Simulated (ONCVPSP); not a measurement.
# An ONCV potential for selenium, from input to tests

Aim: build the potential from the settings below, then test how well it stands in for the atom: other configurations, scattering, ghost states and the plane-wave cutoff that it needs.

Method: ONCVPSP 4.0.1.1 (patched build), PBE, scalar-relativistic.

**1. Settings**

Typed settings, in words:

```json
{
  "element": "selenium (Se, Z = 34)",
  "type": "optimised norm-conserving Vanderbilt (ONCV)",
  "frozen core": "[Ne]",
  "valence charge": "24",
  "reference configuration": "3s2 3p6 3d10 4s2 4p4",
  "partial waves": "3s+4s: rc 1.10 bohr, ncon 3, nbas 7, qcut 9.5 1/bohr, 3 projectors, debl 3.4 Ha; 3p+4p: rc 1.10 bohr, ncon 4, nbas 8, qcut 12.7 1/bohr, 3 projectors, debl 3.7 Ha; 3d: rc 0.60 bohr, ncon 5, nbas 8, qcut 18.8 1/bohr, 1 projector",
  "local potential": "polynomial inside 0.40 bohr (lpopt 5, dvloc0 1 Ha)",
  "core correction": "not asked for"
}
```

An earlier all-electron run gives the scale for the radii.

All-electron outer shells of the reference configuration (PBE, scalar-relativistic, ld1.x):

```csv
shell,level (eV),outermost node (bohr),outermost maximum (bohr)
2s,-1607.20,0.06,0.17
2p,-1413.61,–,0.13
3s,-213.51,0.24,0.50
3p,-152.98,0.21,0.50
3d,-53.12,–,0.45
4s,-17.29,0.70,1.51
4p,-6.51,0.74,1.82
```

**2. Generation**

File Se.dat:

```
# ATOM AND REFERENCE CONFIGURATION
# atsym  z   nc   nv     iexc    psfile
  Se 34.00    3    5        4      upf
#
#   n    l    f
    1    0    2.00
    2    0    2.00
    2    1    6.00
    3    0    2.00
    3    1    6.00
    3    2   10.00
    4    0    2.00
    4    1    4.00
#
# PSEUDOPOTENTIAL AND OPTIMIZATION
# lmax
    2
#
#   l,   rc,      ep,       ncon, nbas, qcut
    0    1.10    0.00    3    7    9.50
    1    1.10    0.00    4    8   12.70
    2    0.60    0.00    5    8   18.80
#
# LOCAL POTENTIAL
# lloc, lpopt,  rc(5),   dvloc0
    4    5    0.40    1.00
#
# VANDERBILT-KLEINMAN-BYLANDER PROJECTORs
# l, nproj, debl
    0    3    3.40
    1    3    3.70
    2    1    1.30
#
# MODEL CORE CHARGE
# icmod, fcfact, rcfact
    0    0.00    0.00
#
# LOG DERIVATIVE ANALYSIS
# epsh1, epsh2, depsh
   -9.00    5.00    0.04
#
# OUTPUT GRID
# rlmax, drl
    6.00    0.01
#
# TEST CONFIGURATIONS
# ncnf
    4
# nvcnf
#   n    l    f
    5
    3    0    2.00
    3    1    6.00
    3    2   10.00
    4    0    2.00
    4    1    3.00
#
    5
    3    0    2.00
    3    1    6.00
    3    2   10.00
    4    0    2.00
    4    1    2.00
#
    5
    3    0    2.00
    3    1    6.00
    3    2   10.00
    4    0    2.00
    4    1    1.00
#
    5
    3    0    2.00
    3    1    6.00
    3    2    9.00
    4    0    2.00
    4    1    4.00
#
```

On the command line:

```sh
$ oncvpsp.x < Se.dat > Se.out
```

What the program wrote to Se.out (without the consistency checks and plot data):

```text
ONCVPSP  (Optimized Norm-Conservinng Vanderbilt PSeudopotential)
scalar-relativistic version 4.0.1.1, modified

#   n    l    f        energy (Ha)
    1    0    2.00    -4.5955541E+02
    2    0    2.00    -5.9063462E+01
    2    1    6.00    -5.1949331E+01
    3    0    2.00    -7.8464607E+00
    3    1    6.00    -5.6219110E+00
    3    2   10.00    -1.9523039E+00
    4    0    2.00    -6.3530042E-01
    4    1    4.00    -2.3929200E-01

Reference configufation results
  iterations    24
  all-electron total energy (Ha)   -2.42996348D+03

Begin loop to  construct optimized pseudo wave functions
and semi-local pseudopoentials for all angular momenta

   Wellstate for l =  0  n =  6
     eigenvalue =   2.7647
     asymptotic potential =   3.2647
     half-point radius =  3.1221

Calculating optimized projector #   1

 for l=   0

    Fraction of norm inside rc  0.980624
    Optimizing pswf for qcut=   9.50 a_B^-1,  ecut=  45.15 Ha
    Residual kinetic energy error=  3.07D-06 Ha

    Energy error per electron        Cutoff
         Ha          eV             Ha
         0.01000     0.27211       21.22
         0.00100     0.02721       26.72
         0.00010     0.00272       31.29
         0.00001     0.00027       35.38

Calculating optimized projector #   2

 for l=   0

    Fraction of norm inside rc  0.116062
    Optimizing pswf for qcut=   9.50 a_B^-1,  ecut=  45.15 Ha
    Residual kinetic energy error=  3.96D-05 Ha

    Energy error per electron        Cutoff
         Ha          eV             Ha
         0.01000     0.27211       17.01
         0.00100     0.02721       22.18
         0.00010     0.00272       39.39
         0.00001     0.00027      107.63

Calculating optimized projector #   3

 for l=   0

    Fraction of norm inside rc  0.054741
    Optimizing pswf for qcut=   9.50 a_B^-1,  ecut=  45.15 Ha
    Residual kinetic energy error=  5.71D-05 Ha

    Energy error per electron        Cutoff
         Ha          eV             Ha
         0.01000     0.27211       16.57
         0.00100     0.02721       22.20
         0.00010     0.00272       42.16
         0.00001     0.00027       73.45

   Wellstate for l =  1  n =  6
     eigenvalue =   3.4607
     asymptotic potential =   3.9607
     half-point radius =  3.0022

Calculating optimized projector #   1

 for l=   1

    Fraction of norm inside rc  0.968489
    Optimizing pswf for qcut=  12.68 a_B^-1,  ecut=  80.43 Ha
    Residual kinetic energy error=  2.77D-06 Ha

    Energy error per electron        Cutoff
         Ha          eV             Ha
         0.01000     0.27211       50.39
         0.00100     0.02721       60.98
         0.00010     0.00272       69.29
         0.00001     0.00027       76.14

Calculating optimized projector #   2

 for l=   1

    Fraction of norm inside rc  0.055882
    Optimizing pswf for qcut=  12.68 a_B^-1,  ecut=  80.43 Ha
    Residual kinetic energy error=  1.13D-06 Ha

    Energy error per electron        Cutoff
         Ha          eV             Ha
         0.01000     0.27211       39.64
         0.00100     0.02721       53.14
         0.00010     0.00272       64.23
         0.00001     0.00027       73.00

Calculating optimized projector #   3

 for l=   1

    Fraction of norm inside rc  0.058032
    Optimizing pswf for qcut=  12.68 a_B^-1,  ecut=  80.43 Ha
    Residual kinetic energy error=  2.54D-06 Ha

    Energy error per electron        Cutoff
         Ha          eV             Ha
         0.01000     0.27211       42.06
         0.00100     0.02721       56.07
         0.00010     0.00272       66.90
         0.00001     0.00027       75.68

Calculating optimized projector #   1

 for l=   2

    Fraction of norm inside rc  0.545460
    Optimizing pswf for qcut=  18.82 a_B^-1,  ecut= 177.04 Ha
    Residual kinetic energy error=  2.44D-02 Ha

    Energy error per electron        Cutoff
         Ha          eV             Ha
         0.01000     0.27211      270.86
         0.00100     0.02721      566.10
         0.00010     0.00272      650.42
         0.00001     0.00027      713.33

Construct Vanderbilt / Kleinmman-Bylander projectors

B matrix Hermiticity error, ll=   0
   1   2    1.6662E-03
   1   3    1.6046E-03
   2   3   -2.2199E-04

  Orthonormal projector coefficients  5.1678E+01  8.2227E+00  1.2192E+00

B matrix Hermiticity error, ll=   1
   1   2    8.7339E-04
   1   3    1.3113E-03
   2   3   -1.8131E-04

  Orthonormal projector coefficients  6.1738E+01  1.1968E+01 -5.6432E-01

Pseudoatom total energy -372.927214

Diagnostic tests using Vanderbilt-Kleinman-Bylander pseudopotentials
  1 or more projectors used as specified by nproj input data

   l    rcore       rmatch      e in        delta e   norm test  slope test

   0   1.1063713   1.1399631  -7.8464607   0.0000262   1.0004078   1.0003591
   0   1.1063713   1.1399631  -0.6353004   0.0000320   1.0000895   1.0000188
   0   1.1063713   1.1399631   2.7646996   0.0002502   1.0004219   1.0004219

   1   1.1063713   1.1399631  -5.6219110   0.0000359   1.0003292   1.0003198
   1   1.1063713   1.1399631  -0.2392920   0.0000364   1.0001427   1.0000465
   1   1.1063713   1.1399631   3.4607080   0.0004023   1.0004673   1.0004673

   2   0.6010448   0.6192939  -1.9523039   0.0000684   1.0000163   1.0000398

 Testing for bound ghosts
   n   l    E NL Schr. Eq   E Basis Diag.   E Cutoff

   1   0       -7.846435       -7.846440    216.58
   2   0       -0.635268       -0.570131    216.58

   2   1       -5.621875       -5.621870    324.64
   3   1       -0.239256       -0.080156    324.64

   3   2       -1.952236       -1.907515    712.95

 Testing for highly-localized positive-energy ghosts
       l    <radius>/rc     E Basis Diag.   E Cutoff

       0        0.364473       17.221125    216.58  WARNING - GHOST(+)

       1        0.796720      103.496202    324.64  WARNING - GHOST(+)

Test configuration 0

   n   l     f        eae           eps        diff
   1   0  2.0000 -459.55540933
   2   0  2.0000  -59.06346228
   2   1  6.0000  -51.94933099
   3   0  2.0000   -7.84646070   -7.84643454    2.62D-05
   3   1  6.0000   -5.62191104   -5.62187518    3.59D-05
   3   2 10.0000   -1.95230395   -1.95223558    6.84D-05
   4   0  2.0000   -0.63530042   -0.63526842    3.20D-05
   4   1  4.0000   -0.23929200   -0.23925557    3.64D-05

    Total energies and differences
      AE_ref= -2.42996348D+03  AE_tst= -2.42996348D+03  dif=  0.00D+00
      PS_ref= -3.72927214D+02  PS_tst= -3.72927214D+02  dif= -1.71D-13
      PSP excitation error=  1.71D-13

Test configuration 1

   n   l     f        eae           eps        diff
   1   0  2.0000 -459.94626711
   2   0  2.0000  -59.45124352
   2   1  6.0000  -52.33751397
   3   0  2.0000   -8.23244357   -8.23237394    6.96D-05
   3   1  6.0000   -6.00783338   -6.00765822    1.75D-04
   3   2 10.0000   -2.33760164   -2.33745165    1.50D-04
   4   0  2.0000   -0.98705246   -0.98700690    4.56D-05
   4   1  3.0000   -0.56618812   -0.56612817    6.00D-05

    Total energies and differences
      AE_ref= -2.42996348D+03  AE_tst= -2.42956493D+03  dif=  3.99D-01
      PS_ref= -3.72927214D+02  PS_tst= -3.72528649D+02  dif=  3.99D-01
      PSP excitation error= -1.60D-05

Test configuration 2

   n   l     f        eae           eps        diff
   1   0  2.0000 -460.40626776
   2   0  2.0000  -59.90500246
   2   1  6.0000  -52.79205652
   3   0  2.0000   -8.68249154   -8.68242606    6.55D-05
   3   1  6.0000   -6.45771085   -6.45730596    4.05D-04
   3   2 10.0000   -2.78616712   -2.78593332    2.34D-04
   4   0  2.0000   -1.38307407   -1.38301750    5.66D-05
   4   1  2.0000   -0.93578866   -0.93569497    9.37D-05

    Total energies and differences
      AE_ref= -2.42996348D+03  AE_tst= -2.42881713D+03  dif=  1.15D+00
      PS_ref= -3.72927214D+02  PS_tst= -3.71780815D+02  dif=  1.15D+00
      PSP excitation error= -5.67D-05

Test configuration 3

   n   l     f        eae           eps        diff
   1   0  2.0000 -460.92534538
   2   0  2.0000  -60.41417354
   2   1  6.0000  -53.30244946
   3   0  2.0000   -9.18567668   -9.18567703   -3.51D-07
   3   1  6.0000   -6.96057891   -6.95983725    7.42D-04
   3   2 10.0000   -3.28692252   -3.28660435    3.18D-04
   4   0  2.0000   -1.81255605   -1.81248769    6.84D-05
   4   1  1.0000   -1.33821102   -1.33806421    1.47D-04

    Total energies and differences
      AE_ref= -2.42996348D+03  AE_tst= -2.42768273D+03  dif=  2.28D+00
      PS_ref= -3.72927214D+02  PS_tst= -3.70646354D+02  dif=  2.28D+00
      PSP excitation error= -1.15D-04

Test configuration 4

   n   l     f        eae           eps        diff
   1   0  2.0000 -460.48206780
   2   0  2.0000  -60.04330479
   2   1  6.0000  -52.92534320
   3   0  2.0000   -8.69605416   -8.71129081   -1.52D-02
   3   1  6.0000   -6.46268524   -6.46124645    1.44D-03
   3   2  9.0000   -2.78063887   -2.77818951    2.45D-03
   4   0  2.0000   -1.08828825   -1.08908435   -7.96D-04
   4   1  4.0000   -0.63421875   -0.63407681    1.42D-04

    Total energies and differences
      AE_ref= -2.42996348D+03  AE_tst= -2.42760819D+03  dif=  2.36D+00
      PS_ref= -3.72927214D+02  PS_tst= -3.70572490D+02  dif=  2.35D+00
      PSP excitation error=  5.65D-04
```

It took 3.5 s on 1 thread of AMD EPYC 9R45, shared host.

All-electron and pseudo partial waves u(r) = r·R(r), from the program's wave files:

```csv
r (bohr),3p AE,3p PS
0.055,-0.5255,0.0448
0.110,-0.7510,0.1714
0.165,-0.4578,0.3620
0.220,0.0544,0.5902
0.275,0.5606,0.8263
0.330,0.9590,1.0423
0.385,1.2236,1.2159
0.440,1.3661,1.3328
0.495,1.4116,1.3876
0.550,1.3879,1.3838
0.605,1.3187,1.3314
0.660,1.2222,1.2431
0.715,1.1120,1.1330
0.770,0.9974,1.0137
0.825,0.8847,0.8948
0.880,0.7777,0.7826
0.935,0.6787,0.6803
0.990,0.5887,0.5890
1.045,0.5082,0.5080
1.100,0.4368,0.4366
1.155,0.3741,0.3740
1.210,0.3195,0.3194
1.265,0.2722,0.2722
1.320,0.2314,0.2313
1.375,0.1964,0.1963
1.430,0.1663,0.1662
```

**3. The configuration tests of the same run**

The tests as a table, with energies relative to 3s2 3p6 3d10 4s2 4p4.

| valence configuration | charge | ΔE all-electron (eV) | error AE − PS (meV) |
| --- | --- | --- | --- |
| 3s2 3p6 3d10 4s2 4p3 | +1 | 10.845 | -0.4 |
| 3s2 3p6 3d10 4s2 4p2 | +2 | 31.194 | -1.5 |
| 3s2 3p6 3d10 4s2 4p1 | +3 | 62.062 | -3.1 |
| 3s2 3p6 3d9 4s2 4p4 | +1 | 64.091 | +15 |

**4. Logarithmic derivatives**

Taken from the files of the generation run. The phase is arctan(r·R′/R) of the radial function R, unwrapped, with energies in Ha. A pole is an energy at which the radial function vanishes at the test radius. The pseudo phase is shifted by a multiple of π to meet the all-electron one at the reference energy. Levels narrower than the energy grid can be missing from the poles. The last column is the largest difference on the grid between −0.5 and +0.5 Ha.

| channel | radius (bohr) | reference (Ha) | poles AE | poles PS | window around the reference with phases within 0.05 rad (Ha) | largest difference near zero (rad) |
| --- | --- | --- | --- | --- | --- | --- |
| s | 1.12 | -0.64 | -7.42 | -7.42 | the whole range | 0.000 |
| p | 1.12 | -0.24 | -5.09 | -5.09 | the whole range | 0.000 |
| d | 0.61 | -1.95 | none | none | the whole range | 0.001 |

Phases (rad) along the scan:

```csv
E (Ha),d AE,d PS,s AE,s PS
-8.96,0.572,0.576,0.824,0.825
-8.24,0.454,0.458,-0.761,-0.761
-7.52,0.311,0.315,-1.538,-1.538
-6.80,0.143,0.146,-1.701,-1.701
-6.08,-0.048,-0.045,-1.782,-1.782
-5.36,-0.251,-0.249,-1.842,-1.842
-4.64,-0.451,-0.450,-1.898,-1.898
-3.92,-0.634,-0.633,-1.959,-1.959
-3.20,-0.792,-0.792,-2.033,-2.033
-2.48,-0.925,-0.925,-2.131,-2.131
-1.76,-1.035,-1.035,-2.271,-2.271
-1.04,-1.126,-1.126,-2.482,-2.482
-0.32,-1.202,-1.201,-2.809,-2.809
0.40,-1.265,-1.264,-3.251,-3.251
1.12,-1.320,-1.318,-3.683,-3.683
1.84,-1.366,-1.364,-3.994,-3.993
2.56,-1.407,-1.405,-4.192,-4.192
3.28,-1.444,-1.440,-4.323,-4.323
4.00,-1.476,-1.472,-4.413,-4.413
4.72,-1.506,-1.501,-4.478,-4.478
```

**5. Convergence and ghost test**

Read off the output, the cutoffs (Ha) at which the residual kinetic energy of the hardest occupied pseudo-wave falls to 1 and 0.1 mHa per electron: 566 Ha and 650 Ha.

The program's own ghost test: no bound ghost flagged; GHOST(+) flagged for s at 468.6 eV, p at 2816.3 eV.

Cutoff (Ha) at which the first wave of each channel reaches a given error (Ha per electron):

```csv
error,s,p,d
1.0e-02,21.2,50.4,270.9
3.2e-03,24.1,56.3,494.0
1.0e-03,26.7,61.0,566.1
3.2e-04,29.1,65.5,613.8
1.0e-04,31.3,69.3,650.4
3.2e-05,33.5,72.9,681.2
1.0e-05,35.4,76.1,713.3
```

**6. Summary of results**

| quantity | value |
| --- | --- |
| cutoffs for 1 and 0.1 mHa per electron, occupied waves | 566 Ha and 650 Ha |
| bound ghosts | none found |
| GHOST(+) flags | s at 469 eV, p at 2816 eV |
| largest test error (AE − PS) | +15 meV, for 3s2 3p6 3d9 4s2 4p4 |
| largest phase difference near zero energy, channels read | 0.001 rad |

In words: By total energies transferability is good: the largest error is 15 meV on 64.1 eV, for 3s2 3p6 3d9 4s2 4p4. It counts as very hard, with 566 Ha needed at the looser tolerance. At the looser tolerance the 3d wave is the slowest; 3p needs 61 Ha. The program's ghost test flags no bound state. Near zero energy the phases of the channels with partial waves agree within 0.001 rad. The program also flags highly localised states, GHOST(+) (s, p). These are tests on the free atom; a crystal test is still owed.
